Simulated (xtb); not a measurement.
**SnSiH5Br (SMILES Br[SiH2][SnH3]): GFN1-xTB**

Wanted: a geometry optimisation of SnSiH5Br. 

The results are computed with xtb 6.7.1 later snapshot.

2 further runs of the same task are left out: 2 set aside as unsound or not needed.

## (1) Starting point

SnSiH5Br has 8 atoms, charge 0, and is taken as a singlet. As SMILES, `Br[SiH2][SnH3]`. Geometry: a GFN2-xTB relaxation, a rough one for these elements and not checked as a minimum. The run starts from this shape.

Bond lengths: Br1–Si2 2.203 Å, Si2–Sn3 2.516 Å, Si2–H4 1.451 Å, Si2–H5 1.451 Å, Sn3–H6 1.662 Å, Sn3–H7 1.665 Å, Sn3–H8 1.663 Å. Some angles: Br1–Si2–Sn3 109.3°, Br1–Si2–H4 106.1°, Br1–Si2–H5 106.1°, Sn3–Si2–H4 111.3°, Sn3–Si2–H5 111.3°, Si2–Sn3–H6 115.0°, Si2–Sn3–H7 112.6°, Si2–Sn3–H8 114.9°, H4–Si2–H5 112.4°, H6–Sn3–H7 104.4°.

## (2) A structure relaxation at GFN1-xTB

Input file input.xyz:

```xyz
8

Br    -2.37448     1.49256    -0.35883
Si    -0.61212     0.38179    -1.07483
Sn     0.71028    -0.44431     0.89973
H     -1.12526    -0.72303    -1.86366
H      0.15927     1.31906    -1.86999
H     -0.11880    -1.45527     1.92620
H      2.05267    -1.32037     0.45015
H      1.30843     0.74955     1.89124
```

Run with:

```bash
$ xtb --opt vtight --chrg 0 --gfn 1 --parallel 1 -- input.xyz > xtb.out 2> xtb.err
```

What it wrote:

```text
* xtb version 6.7.1
[...]
          :  # basis functions                  40          :
[...]
          :  # electrons                        20          :
[...]
          :  Hamiltonian                  GFN1-xTB          :
[...]
          :  net charge                          0          :
          :  unpaired electrons                  0          :
[...]
   *** convergence criteria satisfied after 12 iterations ***
[...]
   *** GEOMETRY OPTIMIZATION CONVERGED AFTER 12 ITERATIONS ***
[...]
   *** convergence criteria satisfied after 3 iterations ***
[...]
         ::                     SUMMARY                     ::
         :::::::::::::::::::::::::::::::::::::::::::::::::::::
         :: total energy             -10.981164325510 Eh    ::
         :: gradient norm              0.000175959070 Eh/a0 ::
         :: HOMO-LUMO gap              4.981398262920 eV    ::
         ::.................................................::
         :: SCC energy               -11.033690822409 Eh    ::
         :: -> electrostatic           0.002842383551 Eh    ::
         :: repulsion energy           0.055391978111 Eh    ::
         :: dispersion energy         -0.002865481212 Eh    ::
         :: halogen bond corr.         0.000000000000 Eh    ::
         :: add. restraining           0.000000000000 Eh    ::
         :: total charge               0.000000000000 e     ::
         :::::::::::::::::::::::::::::::::::::::::::::::::::::
[...]
        10        2.0000           -0.4204375             -11.4407 (HOMO)
        11                         -0.2373745              -6.4593 (LUMO)
[...]
     #   Z sym  total        # sym  WBO       # sym  WBO       # sym  WBO
 ---------------------------------------------------------------------------
     1  35      1.501 --     2      1.456
     2  14      4.305 --     1      1.456     5      0.931     4      0.931
                             3      0.655     6      0.115     8      0.115
                             7      0.101
     3  50      2.982 --     7      0.768     8      0.768     6      0.768
                             2      0.655
     4   1      0.992 --     2      0.931
     5   1      0.992 --     2      0.931
     6   1      1.000 --     3      0.768     2      0.115
     7   1      0.982 --     3      0.768     2      0.101
     8   1      1.000 --     3      0.768     2      0.115
 ---------------------------------------------------------------------------
[...]
          | TOTAL ENERGY              -10.981164325510 Eh   |
          | GRADIENT NORM               0.000175959070 Eh/α |
          | HOMO-LUMO GAP               4.981398262920 eV   |
           -------------------------------------------------
[...]
```

Standard error:

```text
normal termination of xtb
```

Run time: 0.082 s. Hardware: 1 thread of Arm Neoverse V2, shared host.

Step by step:

| step | energy from the first frame kept (eV) |
| --- | --- |
| 0 | 0.0000 |
| 1 | 0.0049 |
| 2 | -0.0380 |
| 3 | -0.0220 |
| 4 | -0.0417 |
| 5 | -0.0412 |
| 6 | -0.0419 |
| 7 | -0.0418 |
| 8 | -0.0421 |
| 9 | -0.0421 |
| 10 | -0.0421 |
| 11 | -0.0421 |

After the run. Bond lengths: Br1–Si2 2.229 Å, Si2–Sn3 2.545 Å, Si2–H4 1.450 Å, Si2–H5 1.450 Å, Sn3–H6 1.674 Å, Sn3–H7 1.672 Å, Sn3–H8 1.674 Å. Some angles: Br1–Si2–Sn3 110.1°, Br1–Si2–H4 108.0°, Br1–Si2–H5 108.0°, Sn3–Si2–H4 111.4°, Sn3–Si2–H5 111.4°, Si2–Sn3–H6 114.8°, Si2–Sn3–H7 117.7°, Si2–Sn3–H8 114.8°, H4–Si2–H5 107.8°, H6–Sn3–H7 102.6°.

## (3) Outcome

Level: GFN1-xTB.

```
               quantity         value
total energy at the end  -10.98116 Eh
          dipole moment        1.76 D
            HOMO energy     -11.44 eV
            LUMO energy      -6.46 eV
          HOMO–LUMO gap       4.98 eV
      dispersion energy  -7.52 kJ/mol
```

At the final geometry: Bond lengths: Br1–Si2 2.229 Å, Si2–Sn3 2.545 Å, Si2–H4 1.450 Å, Si2–H5 1.450 Å, Sn3–H6 1.674 Å, Sn3–H7 1.672 Å, Sn3–H8 1.674 Å. Some angles: Br1–Si2–Sn3 110.1°, Br1–Si2–H4 108.0°, Br1–Si2–H5 108.0°, Sn3–Si2–H4 111.4°, Sn3–Si2–H5 111.4°, Si2–Sn3–H6 114.8°, Si2–Sn3–H7 117.7°, Si2–Sn3–H8 114.8°, H4–Si2–H5 107.8°, H6–Sn3–H7 102.6°. The optimisation took 12 steps and changed the energy by -0.042 eV. Mulliken charges run from -0.09 on Sn3 to +0.30 on Si2.
